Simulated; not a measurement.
**Ho2As: from a guess to a relaxed structure**

Aim: relax a trial structure of Ho2As and see where it ends.

Program: an electronic-structure code. Level of theory: DFT PBE, scalar-relativistic, plane waves, PAW; 4f electrons in the core of a trivalent norm-conserving potential. These are calculated values, not measurements.

## 1. The starting structure

The structure is hexagonal, space group P6/mmm (No. 191). The conventional cell has a = 4.461 Å, b = 4.461 Å, c = 4.200 Å, α = 90.00°, β = 90.00°, γ = 120.00°. Around Ho (site symmetry -6m2) lie 3 Ho at 2.58 Å and 6 As at 3.32 Å. As (site symmetry 6/mmm) is surrounded by 12 Ho at 3.32 Å.

As a file:

```cif
data_structure
_symmetry_space_group_name_H-M 'P 1'
_symmetry_Int_Tables_number 1
_cell_length_a 4.4612
_cell_length_b 4.4612
_cell_length_c 4.2001
_cell_angle_alpha 90.000
_cell_angle_beta 90.000
_cell_angle_gamma 120.000
_cell_volume 72.39
loop_
_atom_site_label
_atom_site_type_symbol
_atom_site_fract_x
_atom_site_fract_y
_atom_site_fract_z
_atom_site_occupancy
Ho1 Ho 0.33333 0.66667 0.50000 1
Ho2 Ho 0.66667 0.33333 0.50000 1
As1 As 0.00000 0.00000 0.00000 1
```

A structure generator made this guess: random cell by space group and Wyckoff sites (P6/mmm, No. 191). Lengths come from tabulated atomic sizes and are only a guess.

## 2. A first look at the guess

Contents of input.yaml:

```yaml
crystal:
  lattice:
    - [4.46122786, 0.0, 0.0]
    - [-2.23061393, 3.86353665, 0.0]
    - [0.0, 0.0, 4.20011078]
  atoms:
    - { symbol: Ho, position: [0.33333333, 0.66666667, 0.5] }
    - { symbol: Ho, position: [0.66666667, 0.33333333, 0.5] }
    - { symbol: As, position: [0.0, 0.0, 0.0] }
basis:
  ecutwfc: 690
kpoints:
  mp_grid: { grid: [6, 6, 4] }
hamiltonian:
  xc: pbe
  pseudopotentials:
    kind: paw
    paw: { Ho: "pseudopotentials/pbe/nc/lanthanide_3plus/Ho.nc.paw" }
scf:
  occupations: { method: gaussian, width: 0.1 }
  lower_state_search: "off"
output:
  forces: true
  stress: true
  eigenvalues: true
```

Command:

```bash
$ dft run input.yaml --threads 1 --pin off --max-ram 2560MiB --backend cpu --events-out ev --progress --plain --runs-dir out
```

Log, shortened:

```text
Warning: RAYON_NUM_THREADS=1 ignored (pool sized by the plan → 1); use --threads N
Ho: read from a norm-conserving record beside PAW files; such a site has no one-centre terms, and under a hybrid no exact exchange with its core (scaled_semilocal), whatever hamiltonian.pseudopotentials.frozen_core_exchange says
[...]
Pseudopotentials: kind: paw
Pseudopotential: Ho, nc, valence charge 11, recommended cutoff 680.284656 eV (normal), <dir>
Pseudopotential: As, paw, valence charge 15, recommended cutoff 420 eV (normal), As.paw
Functional definition: PBE
[...]
Crystal: 3 atoms, lattice volume = 72.394 Å³
Basis set: ecut = 690 eV, 2969 PW (Γ), exchange–correlation on 80×80×72 points (8 copies of the dense FFT grid, shifted against one another)
Bands: 23, of which v1, the nominal top of the filled ones, is band 19 counted from 1 (18 counted from 0)
Symmetry: 24 space group operations
Space group: P6/mmm (ITA 191), of the structure as read, at distance tolerance 4.2e-5 Å
k-points: 21 of 144
[...]
SCF iter   1: F=—  HF=-7260.315928 eV  |F-HF|=—  |Δ(HF+E_count)|=         —  Δρ=8.34e-2  dr2=1.56e1  ethr=3.10e-3  ⟨swp⟩=5.8  Hψ=2185  notcnv=0
[...]
SCF iter   9: F=-7256.602707 eV  HF=-7256.602707 eV  |F-HF|=1.67e-9  |Δ(HF+E_count)|=   1.39e-7  Δρ=3.43e-6  dr2=6.22e-9  ethr=2.70e-10  ⟨swp⟩=8.4  Hψ=2754  notcnv=0
[...]
SCF converged after 9 iterations
Free energy (F): -7256.602707 eV
[...]
E sigma→0 (E₀):  -7256.593379 eV
Entropy (-TS):   -0.018655 eV (-6.218 meV/atom)
Fermi energy:    12.412268 eV
[...]
--- Forces (eV/Å), atoms counted from 1 ---
  atom   1  Ho     0.00000000    -0.00000000     0.00000000
  atom   2  Ho    -0.00000000     0.00000000     0.00000000
  atom   3  As     0.00000000    -0.00000000     0.00000000
[...]
--- Stress (GPa, compression-positive) ---
       14.259980      -0.000000       0.000000
        0.000000      14.259980      -0.000000
        0.000000      -0.000000     -15.146022
  P = ⅓ Tr σ = 4.4580 GPa (44.580 kbar)
--- Band table (eV; the first three rows and the last of 21) ---
  k-point 0: bands = ["-37.4634", "-36.6265", "-23.4379", "-23.4379", "-23.4379", "-23.4379", "-23.4347", "-13.4483", "-13.4483", "-12.3156", "-11.4205", "-10.8484", "-10.8484", "1.0523", "10.3703", "10.3703", "10.6376", "11.1725", "11.9905", "12.9726", "12.9726", "15.1288", "15.4278"]
[...]
```

Wall time 11 s (1 thread of Arm Neoverse V1, shared host); peak memory 0.35 GiB.

Read-out: pressure 4.5 GPa, largest force 0.00 eV/Å, gap on this mesh none (metal). A cheap, loose relaxation comes first.

## 3. Rough relaxation on the coarse mesh

input.yaml, as its differences from that of step 2:

```diff
@@ -25 +25,6 @@
   eigenvalues: true
+relax:
+  adjacent_minimum: "off"
+  f_tol: 0.04
+  max_steps: 70
+  cell: { stress_tol: 0.4 }
```

Command:

```bash
$ dft run input.yaml --threads 1 --pin off --max-ram 2560MiB --backend cpu --events-out ev --progress --plain --runs-dir out
```

Log:

```text
Warning: RAYON_NUM_THREADS=1 ignored (pool sized by the plan → 1); use --threads N
Ho: read from a norm-conserving record beside PAW files; such a site has no one-centre terms, and under a hybrid no exact exchange with its core (scaled_semilocal), whatever hamiltonian.pseudopotentials.frozen_core_exchange says
Engine: dft, aarch64-unknown-linux-gnu
Pseudopotentials: kind: paw
Pseudopotential: Ho, nc, valence charge 11, recommended cutoff 680.284656 eV (normal), <dir>
Pseudopotential: As, paw, valence charge 15, recommended cutoff 420 eV (normal), As.paw
Functional definition: PBE
  parameter kappa = 0.804
  parameter beta = 0.06672455060314922
  exchange = pbe_x(kappa = kappa, mu = beta*pi^2/3)
  correlation = pbe_c(beta = beta)
Crystal: 3 atoms, lattice volume = 72.394 Å³
Basis set: ecut = 690 eV, 2969 PW (Γ), exchange–correlation on 80×80×72 points (8 copies of the dense FFT grid, shifted against one another)
Bands: 23, of which v1, the nominal top of the filled ones, is band 19 counted from 1 (18 counted from 0)
Symmetry: 24 space group operations
Space group: P6/mmm (ITA 191), of the structure as read, at distance tolerance 4.2e-5 Å
k-points: 21 of 144
Non-local potential: Ho, projectors of the file, l = 0: 2, l = 1: 2, l = 2: 2, l = 3: 1
Non-local potential: As, projectors of the file, l = 0: 2, l = 1: 2, l = 2: 3, l = 3: 1
PAW form: soft (Blöchl's): semilocal exchange-correlation on the pseudo side does not see the compensation charge
PAW one-centre angular grid: As, 590 points (default); XC on 64 Gauss nodes
Initial density: superposition of atomic densities (chi_scale 0.1, normalization cell, long waves kept (reshape's long-wave potential 0.00 eV rms))
Initial wavefunctions: pseudopotential atomic-orbital guess
Functional: x = pbe(κ = 0.804, μ = 0.2195149727645171), c = pbe(β = 0.06672455060314922)
SCF iter   1: F=—  HF=-7260.315929 eV  |F-HF|=—  |Δ(HF+E_count)|=         —  Δρ=8.34e-2  dr2=1.56e1  ethr=3.10e-3  ⟨swp⟩=5.8  Hψ=2185  notcnv=0
preconditioner: auto → Kerker (q_TF=auto, 2.440 Å⁻¹)  [metal: Δε(μ)=0.023 eV  Ē_g=4.476 eV  σ=0.100 eV  W_gap=0.13  n_scr=20 (ndim 8)  ℏωp=14.5 eV  f_vac=0.000  D(μ)=5.55/eV (n_scr^D=70)]
SCF iter   2: F=—  HF=-7257.400731 eV  |F-HF|=—  |Δ(HF+E_count)|=    2.92e0  Δρ=3.49e-2  dr2=2.68e0  ethr=3.10e-3  ⟨swp⟩=3.0  Hψ=1177  notcnv=0  defer=3
SCF iter   3: F=—  HF=-7256.688306 eV  |F-HF|=—  |Δ(HF+E_count)|=   7.12e-1  Δρ=1.24e-2  dr2=2.32e-1  ethr=3.10e-3  ⟨swp⟩=3.0  Hψ=1125  notcnv=0  defer=4
SCF iter   4: F=—  HF=-7256.616162 eV  |F-HF|=—  |Δ(HF+E_count)|=   7.21e-2  Δρ=5.65e-3  dr2=4.51e-2  ethr=6.27e-4  ⟨swp⟩=2.7  Hψ=1009  notcnv=0  defer=2
SCF iter   5: F=—  HF=-7256.604386 eV  |F-HF|=—  |Δ(HF+E_count)|=   1.18e-2  Δρ=1.84e-3  dr2=5.44e-3  ethr=1.22e-4  ⟨swp⟩=2.0  Hψ=924  notcnv=0  defer=2
SCF iter   6: F=—  HF=-7256.602878 eV  |F-HF|=—  |Δ(HF+E_count)|=   1.51e-3  Δρ=5.51e-4  dr2=4.02e-4  ethr=1.47e-5  ⟨swp⟩=2.6  Hψ=1011  notcnv=0  defer=2
SCF iter   7: F=—  HF=-7256.602708 eV  |F-HF|=—  |Δ(HF+E_count)|=   1.70e-4  Δρ=1.03e-4  dr2=9.26e-6  ethr=1.09e-6  ⟨swp⟩=2.8  Hψ=870  notcnv=0  defer=2
SCF iter   8: F=—  HF=-7256.602706 eV  |F-HF|=—  |Δ(HF+E_count)|=   1.67e-6  Δρ=2.31e-5  dr2=4.89e-7  ethr=2.50e-8  ⟨swp⟩=2.0  Hψ=832  notcnv=0  defer=2
SCF iter   9: F=-7256.602707 eV  HF=-7256.602707 eV  |F-HF|=2.58e-9  |Δ(HF+E_count)|=   1.33e-7  Δρ=3.34e-6  dr2=5.92e-9  ethr=2.70e-10  ⟨swp⟩=8.5  Hψ=2794  notcnv=0
SCF 1 converged in 9 iterations: F = -7256.602707 eV  dr2 = 5.92e-9
relax step   1: F+E_penalty+E_count = -7256.60270658 eV  Δ(F+E_penalty+E_count) = +0.000e0 eV  max|allowed force component| = 2.776e-17 eV/Å  Δτ_max = 0.0000 Å  P = +4.458 GPa  Ω = 72.394 Å³  (9 SCF iters, dr2 threshold 1.00e-7 eV, accepted)
Crystal: 3 atoms, lattice volume = 73.835 Å³
Basis set: ecut = 690 eV, 3041 PW (Γ), exchange–correlation on 80×80×72 points (8 copies of the dense FFT grid, shifted against one another)
Initial density: handed on by an earlier stage of this run
Initial wavefunctions: those handed on with the density
iter 1 solved again at ethr=2.68e-4 eV; its pass at ethr=3.10e-3 eV (dr2=9.92e-2 eV) is discarded
SCF iter   1: F=—  HF=-7257.345195 eV  |F-HF|=—  |Δ(HF+E_count)|=         —  Δρ=7.85e-3  dr2=1.01e-1  ethr=2.68e-4  ⟨swp⟩=1.9  Hψ=3351  notcnv=0
preconditioner: auto → Kerker (q_TF=auto, 2.432 Å⁻¹)  [metal: Δε(μ)=0.084 eV  Ē_g=5.260 eV  σ=0.100 eV  W_gap=0.42  n_scr=20 (ndim 8)  ℏωp=14.3 eV  f_vac=0.000  D(μ)=3.90/eV (n_scr^D=26)]
SCF iter   2: F=—  HF=-7257.326738 eV  |F-HF|=—  |Δ(HF+E_count)|=   1.85e-2  Δρ=4.27e-3  dr2=3.10e-2  ethr=2.68e-4  ⟨swp⟩=1.2  Hψ=503  notcnv=0
SCF iter   3: F=—  HF=-7257.318701 eV  |F-HF|=—  |Δ(HF+E_count)|=   8.04e-3  Δρ=6.71e-4  dr2=5.31e-4  ethr=8.38e-5  ⟨swp⟩=2.1  Hψ=701  notcnv=0
SCF iter   4: F=—  HF=-7257.318502 eV  |F-HF|=—  |Δ(HF+E_count)|=   1.99e-4  Δρ=3.66e-4  dr2=1.90e-4  ethr=1.43e-6  ⟨swp⟩=2.8  Hψ=888  notcnv=0
SCF iter   5: F=—  HF=-7257.318436 eV  |F-HF|=—  |Δ(HF+E_count)|=   6.52e-5  Δρ=1.27e-4  dr2=1.55e-5  ethr=5.13e-7  ⟨swp⟩=2.0  Hψ=821  notcnv=0
SCF iter   6: F=—  HF=-7257.318436 eV  |F-HF|=—  |Δ(HF+E_count)|=   7.34e-7  Δρ=4.00e-5  dr2=1.69e-6  ethr=4.18e-8  ⟨swp⟩=2.0  Hψ=703  notcnv=0
SCF iter   7: F=-7257.318436 eV  HF=-7257.318436 eV  |F-HF|=3.96e-10  |Δ(HF+E_count)|=   1.50e-7  Δρ=6.77e-6  dr2=3.75e-8  ethr=8.11e-10  ⟨swp⟩=8.2  Hψ=2534  notcnv=0
SCF 2 converged in 7 iterations: F = -7257.318436 eV  dr2 = 3.75e-8
relax step   2: F+E_penalty+E_count = -7257.31843552 eV  Δ(F+E_penalty+E_count) = -7.157e-1 eV  max|allowed force component| = 5.705e-17 eV/Å  Δτ_max = 0.0000 Å  P = +1.604 GPa  Ω = 73.835 Å³  energy of the carried Pulay correction = -8.608e-5 eV  (7 SCF iters, dr2 threshold 3.00e-7 eV, accepted)
Crystal: 3 atoms, lattice volume = 73.183 Å³
Basis set: ecut = 690 eV, 2963 PW (Γ), exchange–correlation on 80×80×72 points (8 copies of the dense FFT grid, shifted against one another)
iter 1 solved again at ethr=1.81e-4 eV; its pass at ethr=3.10e-3 eV (dr2=6.69e-2 eV) is discarded
SCF iter   1: F=—  HF=-7257.831330 eV  |F-HF|=—  |Δ(HF+E_count)|=         —  Δρ=7.01e-3  dr2=6.81e-2  ethr=1.81e-4  ⟨swp⟩=1.9  Hψ=3366  notcnv=0
preconditioner: auto → Kerker (q_TF=auto, 2.435 Å⁻¹)  [metal: Δε(μ)=0.012 eV  Ē_g=5.248 eV  σ=0.100 eV  W_gap=0.07  n_scr=20 (ndim 8)  ℏωp=14.4 eV  f_vac=0.000  D(μ)=4.06/eV (n_scr^D=44)]
SCF iter   2: F=—  HF=-7257.819259 eV  |F-HF|=—  |Δ(HF+E_count)|=   1.21e-2  Δρ=3.96e-3  dr2=2.30e-2  ethr=1.81e-4  ⟨swp⟩=1.1  Hψ=486  notcnv=0
SCF iter   3: F=—  HF=-7257.813195 eV  |F-HF|=—  |Δ(HF+E_count)|=   6.06e-3  Δρ=5.54e-4  dr2=4.01e-4  ethr=6.23e-5  ⟨swp⟩=2.1  Hψ=713  notcnv=0
SCF iter   4: F=—  HF=-7257.813092 eV  |F-HF|=—  |Δ(HF+E_count)|=   1.04e-4  Δρ=2.02e-4  dr2=6.26e-5  ethr=1.08e-6  ⟨swp⟩=2.8  Hψ=878  notcnv=0
SCF iter   5: F=—  HF=-7257.813052 eV  |F-HF|=—  |Δ(HF+E_count)|=   3.94e-5  Δρ=1.04e-4  dr2=9.71e-6  ethr=1.69e-7  ⟨swp⟩=2.3  Hψ=823  notcnv=0
SCF iter   6: F=—  HF=-7257.813052 eV  |F-HF|=—  |Δ(HF+E_count)|=   4.39e-7  Δρ=2.91e-5  dr2=6.66e-7  ethr=2.62e-8  ⟨swp⟩=2.4  Hψ=829  notcnv=0
SCF iter   7: F=-7257.813052 eV  HF=-7257.813052 eV  |F-HF|=3.06e-10  |Δ(HF+E_count)|=   1.21e-7  Δρ=5.27e-6  dr2=1.95e-8  ethr=8.11e-10  ⟨swp⟩=7.5  Hψ=2424  notcnv=0
SCF 3 converged in 7 iterations: F = -7257.813052 eV  dr2 = 1.95e-8
relax step   3: F+E_penalty+E_count = -7257.81305179 eV  Δ(F+E_penalty+E_count) = -4.946e-1 eV  max|allowed force component| = 1.126e-16 eV/Å  Δτ_max = 0.0000 Å  P = +0.406 GPa  Ω = 73.183 Å³  energy of the carried Pulay correction = -7.492e-5 eV  (7 SCF iters, dr2 threshold 3.00e-7 eV, accepted)
[... from here on, the SCF cycles and remarks between the steps are left out ...]
relax step   4: F+E_penalty+E_count = -7258.13261238 eV  Δ(F+E_penalty+E_count) = -3.196e-1 eV  max|allowed force component| = 6.785e-17 eV/Å  Δτ_max = 0.0000 Å  P = +0.229 GPa  Ω = 71.557 Å³  energy of the carried Pulay correction = -1.724e-5 eV  (7 SCF iters, dr2 threshold 3.00e-7 eV, accepted)
relax step   5: F+E_penalty+E_count = -7258.36766865 eV  Δ(F+E_penalty+E_count) = -2.351e-1 eV  max|allowed force component| = 8.172e-17 eV/Å  Δτ_max = 0.0000 Å  P = +0.996 GPa  Ω = 69.677 Å³  energy of the carried Pulay correction = +5.485e-5 eV  (7 SCF iters, dr2 threshold 3.00e-7 eV, accepted)
relax step   6: F+E_penalty+E_count = -7258.71141040 eV  Δ(F+E_penalty+E_count) = -3.437e-1 eV  max|allowed force component| = 2.776e-17 eV/Å  Δτ_max = 0.0000 Å  P = +1.686 GPa  Ω = 68.277 Å³  energy of the carried Pulay correction = +1.048e-4 eV  (7 SCF iters, dr2 threshold 3.00e-7 eV, accepted)
relax step   7: F+E_penalty+E_count = -7258.70972749 eV  Δ(F+E_penalty+E_count) = +1.683e-3 eV  max|allowed force component| = 2.776e-17 eV/Å  Δτ_max = 0.0000 Å  P = +2.897 GPa  Ω = 67.512 Å³  energy of the carried Pulay correction = +1.236e-4 eV  (7 SCF iters, dr2 threshold 3.00e-7 eV, rejected (line search))
relax step   8: F+E_penalty+E_count = -7258.79065532 eV  Δ(F+E_penalty+E_count) = -7.924e-2 eV  max|allowed force component| = 2.467e-17 eV/Å  Δτ_max = 0.0000 Å  P = +0.962 GPa  Ω = 69.387 Å³  energy of the carried Pulay correction = +4.114e-5 eV  (8 SCF iters, accepted)
relax step   9: F+E_penalty+E_count = -7258.79469410 eV  Δ(F+E_penalty+E_count) = -4.039e-3 eV  max|allowed force component| = 2.544e-17 eV/Å  Δτ_max = 0.0000 Å  P = -0.086 GPa  Ω = 70.869 Å³  energy of the carried Pulay correction = -2.982e-5 eV  (6 SCF iters, dr2 threshold 3.00e-7 eV, accepted)
relax step  10: F+E_penalty+E_count = -7258.81339685 eV  Δ(F+E_penalty+E_count) = -1.870e-2 eV  max|allowed force component| = 1.773e-17 eV/Å  Δτ_max = 0.0000 Å  P = +0.313 GPa  Ω = 70.869 Å³  stress off target by 5.94e-1 GPa  SCF on the basis re-selected at this cell (its energy is not comparable with the rows above)  (6 SCF iters)
relax step  11: F+E_penalty+E_count = -7258.81452989 eV  Δ(F+E_penalty+E_count) = -1.133e-3 eV  max|allowed force component| = 9.252e-18 eV/Å  Δτ_max = 0.0000 Å  P = +0.030 GPa  Ω = 71.384 Å³  energy of the carried Pulay correction = -2.233e-5 eV  (5 SCF iters, dr2 threshold 3.00e-7 eV, accepted)
iter 1 solved again at ethr=1.54e-7 eV; its pass at ethr=3.10e-3 eV (dr2=5.70e-5 eV) is discarded
SCF iter   1: F=—  HF=-7258.814551 eV  |F-HF|=—  |Δ(HF+E_count)|=         —  Δρ=8.26e-6  dr2=4.84e-8  ethr=1.54e-7  ⟨swp⟩=5.6  Hψ=3760  notcnv=0
preconditioner: auto → Kerker (q_TF=auto, 2.445 Å⁻¹)  [metal: Δε(μ)=0.065 eV  Ē_g=5.369 eV  σ=0.100 eV  W_gap=0.34  n_scr=14 (ndim 8)  ℏωp=14.6 eV  f_vac=0.000  D(μ)=1.97/eV (n_scr^D=8)]
SCF iter   2: F=—  HF=-7258.814554 eV  |F-HF|=—  |Δ(HF+E_count)|=   3.17e-6  Δρ=5.04e-6  dr2=1.82e-8  ethr=1.31e-10  ⟨swp⟩=4.1  Hψ=1268  notcnv=0
SCF iter   3: F=—  HF=-7258.814554 eV  |F-HF|=—  |Δ(HF+E_count)|=   3.66e-9  Δρ=1.53e-6  dr2=2.73e-9  ethr=4.91e-11  ⟨swp⟩=2.1  Hψ=774  notcnv=0
SCF iter   4: F=-7258.814554 eV  HF=-7258.814554 eV  |F-HF|=4.00e-11  |Δ(HF+E_count)|=  8.49e-10  Δρ=6.39e-7  dr2=1.48e-10  ethr=5.19e-12  ⟨swp⟩=6.6  Hψ=2203  notcnv=0
SCF 12 converged in 4 iterations: F = -7258.814554 eV  dr2 = 1.48e-10
relax step  12: F+E_penalty+E_count = -7258.81455421 eV  Δ(F+E_penalty+E_count) = -2.432e-5 eV  max|allowed force component| = 1.388e-17 eV/Å  Δτ_max = 0.0000 Å  P = +0.031 GPa  Ω = 71.384 Å³  stress off target by 9.02e-2 GPa  SCF on the basis re-selected at this cell (its energy is not comparable with the rows above)  (4 SCF iters)
basis re-selected at this cell: Δ(F+E_penalty+E_count) = -2.432e-5 eV, ΔP = +0.001 GPa vs the last step (what re-selecting the basis moved, of the pressure what is left beyond the Pulay correction that the steps carried, after the strain that the cell walked since its last selection, with what the two solves' SCF thresholds leave and, on support functions, any second-order correction that the steps lacked; it is no measure of the basis error at this ecutwfc). This SCF's stress stands 9.02e-2 GPa from its target on what of the cell is left free (relax.cell.stress_tol is 4.00e-1 GPa) and its largest allowed force component is 1.39e-17 eV/Å (relax.f_tol is 4.00e-2 eV/Å): within both
SCF converged after 4 iterations
Free energy (F): -7258.814554 eV
Harris-Foulkes:  -7258.814554 eV  (|F-HF|=4.00e-11)
Internal energy: -7258.804726 eV  (E = F + TS)
E sigma→0 (E₀):  -7258.809640 eV
Entropy (-TS):   -0.009829 eV (-3.276 meV/atom)
Fermi energy:    12.614332 eV
--- Per-component energies (eV) ---
  E_band       = -420.726890
  E_kinetic    = 699.476155
  E_local      = -2705.243648  (includes V_loc(G=0)·N_el)
  E_nonlocal   = -641.594028
  E_hartree    = 1242.721039
  E_xc         = -684.516456
  E_vxc        = -490.105930  (∫ρ·V_xc dr)
  E_paw        = -1835.536981  (= ΣΔE_a)
  E_vpaw       = 231.298231  (= ΣTr[D̂ρ^β])
  E_aug_tail   = -0.000003  (compensation charges beyond the density's cutoff)
  E_ewald      = -3334.110805
  E_smearing   = -0.009829  (= −TS)
  E_closure    = 0.000000  (closes the sum)
  Σ components = -7258.814554   (vs F -7258.814554, Δ=0.00e0)
--- Forces (eV/Å), atoms counted from 1 ---
  atom   1  Ho    -0.00000000     0.00000000     0.00000000
  atom   2  Ho     0.00000000    -0.00000000    -0.00000000
  atom   3  As     0.00000000     0.00000000     0.00000000
  max |Σ_I F_I| component: 3.02e-30 eV/Å
--- Stress (GPa, compression-positive) ---
        0.090181       0.000000       0.000000
        0.000000       0.090181      -0.000000
        0.000000       0.000000      -0.086679
  P = ⅓ Tr σ = 0.0312 GPa (0.312 kbar)
--- Band table (eV; the first three rows and the last of 21) ---
  k-point 0: bands = ["-36.7619", "-36.5639", "-23.2947", "-23.2721", "-23.2721", "-23.2413", "-23.2413", "-12.1261", "-12.1261", "-11.1484", "-11.1484", "-11.0899", "-10.8616", "0.8503", "9.0912", "9.0912", "10.0797", "12.5215", "12.6022", "13.7410", "13.7410", "15.2817", "16.3090"]
  k-point 1: bands = ["-36.7235", "-36.5277", "-23.2835", "-23.2754", "-23.2754", "-23.2410", "-23.2410", "-12.0566", "-12.0566", "-11.6407", "-11.3485", "-11.0951", "-11.0951", "1.6686", "9.7041", "9.7041", "10.1281", "12.1831", "12.3649", "12.3649", "14.7567", "15.1630", "15.1630"]
  k-point 2: bands = ["-36.6847", "-36.4912", "-23.2787", "-23.2787", "-23.2724", "-23.2406", "-23.2406", "-12.1425", "-11.9858", "-11.9858", "-11.7988", "-11.0409", "-11.0409", "2.9581", "7.4158", "10.6614", "10.6614", "11.1388", "11.1388", "13.6159", "13.6159", "14.6439", "15.2849"]
  k-point 20: bands = ["-36.5888", "-36.5888", "-23.2786", "-23.2786", "-23.2723", "-23.2406", "-23.2406", "-12.1136", "-11.9706", "-11.9706", "-11.5222", "-11.5222", "-10.8960", "2.7897", "8.1077", "9.7038", "9.7038", "11.7604", "13.0595", "13.0595", "13.9133", "15.4690", "15.4690"]
--- Relaxed structure (10 steps of the walk, 9 accepted, 2 SCFs on fresh bases) ---
  F+E_penalty+E_count = -7258.81455421 eV   max|allowed force component| = 1.388e-17 eV/Å   (the final SCF, on the basis selected at the relaxed cell)
  cell:  # Å, volume = 71.3839 Å³
    - [5.144102562951676, -6.562615277882545e-33, 8.692190786330464e-18]
    - [-2.572051281475838, 4.454923499188791, -4.346095393165233e-18]
    - [8.183434115200431e-18, -6.793118848502426e-34, 3.1149460142357137]
  atoms:
    - { symbol: Ho, position: [0.3333333333333333, 0.6666666666666666, 0.5] }
    - { symbol: Ho, position: [0.6666666666666666, 0.3333333333333333, 0.5] }
    - { symbol: As, position: [-1.9782794796639674e-34, -2.630913375812571e-35, 1.2737295945978966e-36] }
```

It took 64 s on 1 thread of Arm Neoverse V1, shared host; peak memory 0.37 GiB.

Step by step:

```csv
step,energy from step 1 (eV/cell),largest force component (eV/Å),pressure (GPa),volume (Å³)
1,0.0000,0.0000,4.46,72.39
2,-0.7157,0.0000,1.60,73.83
3,-1.2103,0.0000,0.41,73.18
4,-1.5299,0.0000,0.23,71.56
5,-1.7650,0.0000,1.00,69.68
6,-2.1087,0.0000,1.69,68.28
7,-2.1070,0.0000,2.90,67.51
8,-2.1879,0.0000,0.96,69.39
9,-2.1920,0.0000,-0.09,70.87
10,-2.2107,0.0000,0.31,70.87
11,-2.2118,0.0000,0.03,71.38
12,-2.2118,0.0000,0.03,71.38
```

Step 1 is the start. Steps 10, 12 each repeat the geometry before them on a plane-wave basis chosen anew, so the energy can jump there without any move. Step 7 was tried and not accepted.

|  | before | after | change |
| --- | --- | --- | --- |
| a (Å) | 4.461 | 5.144 | +15.3 % |
| b (Å) | 4.461 | 5.144 | +15.3 % |
| c (Å) | 4.200 | 3.115 | -25.8 % |
| volume (Å³/atom) | 24.13 | 23.79 | -1.4 % |
| shortest distance (Å) | 2.576 | 2.970 | +15.3 % |
| space group (0.01 Å) | P6/mmm | P6/mmm | same |

The run keeps the 24 symmetry operations of the start, so it could not have lowered the symmetry.

(Part 1 of 2 ends here.)
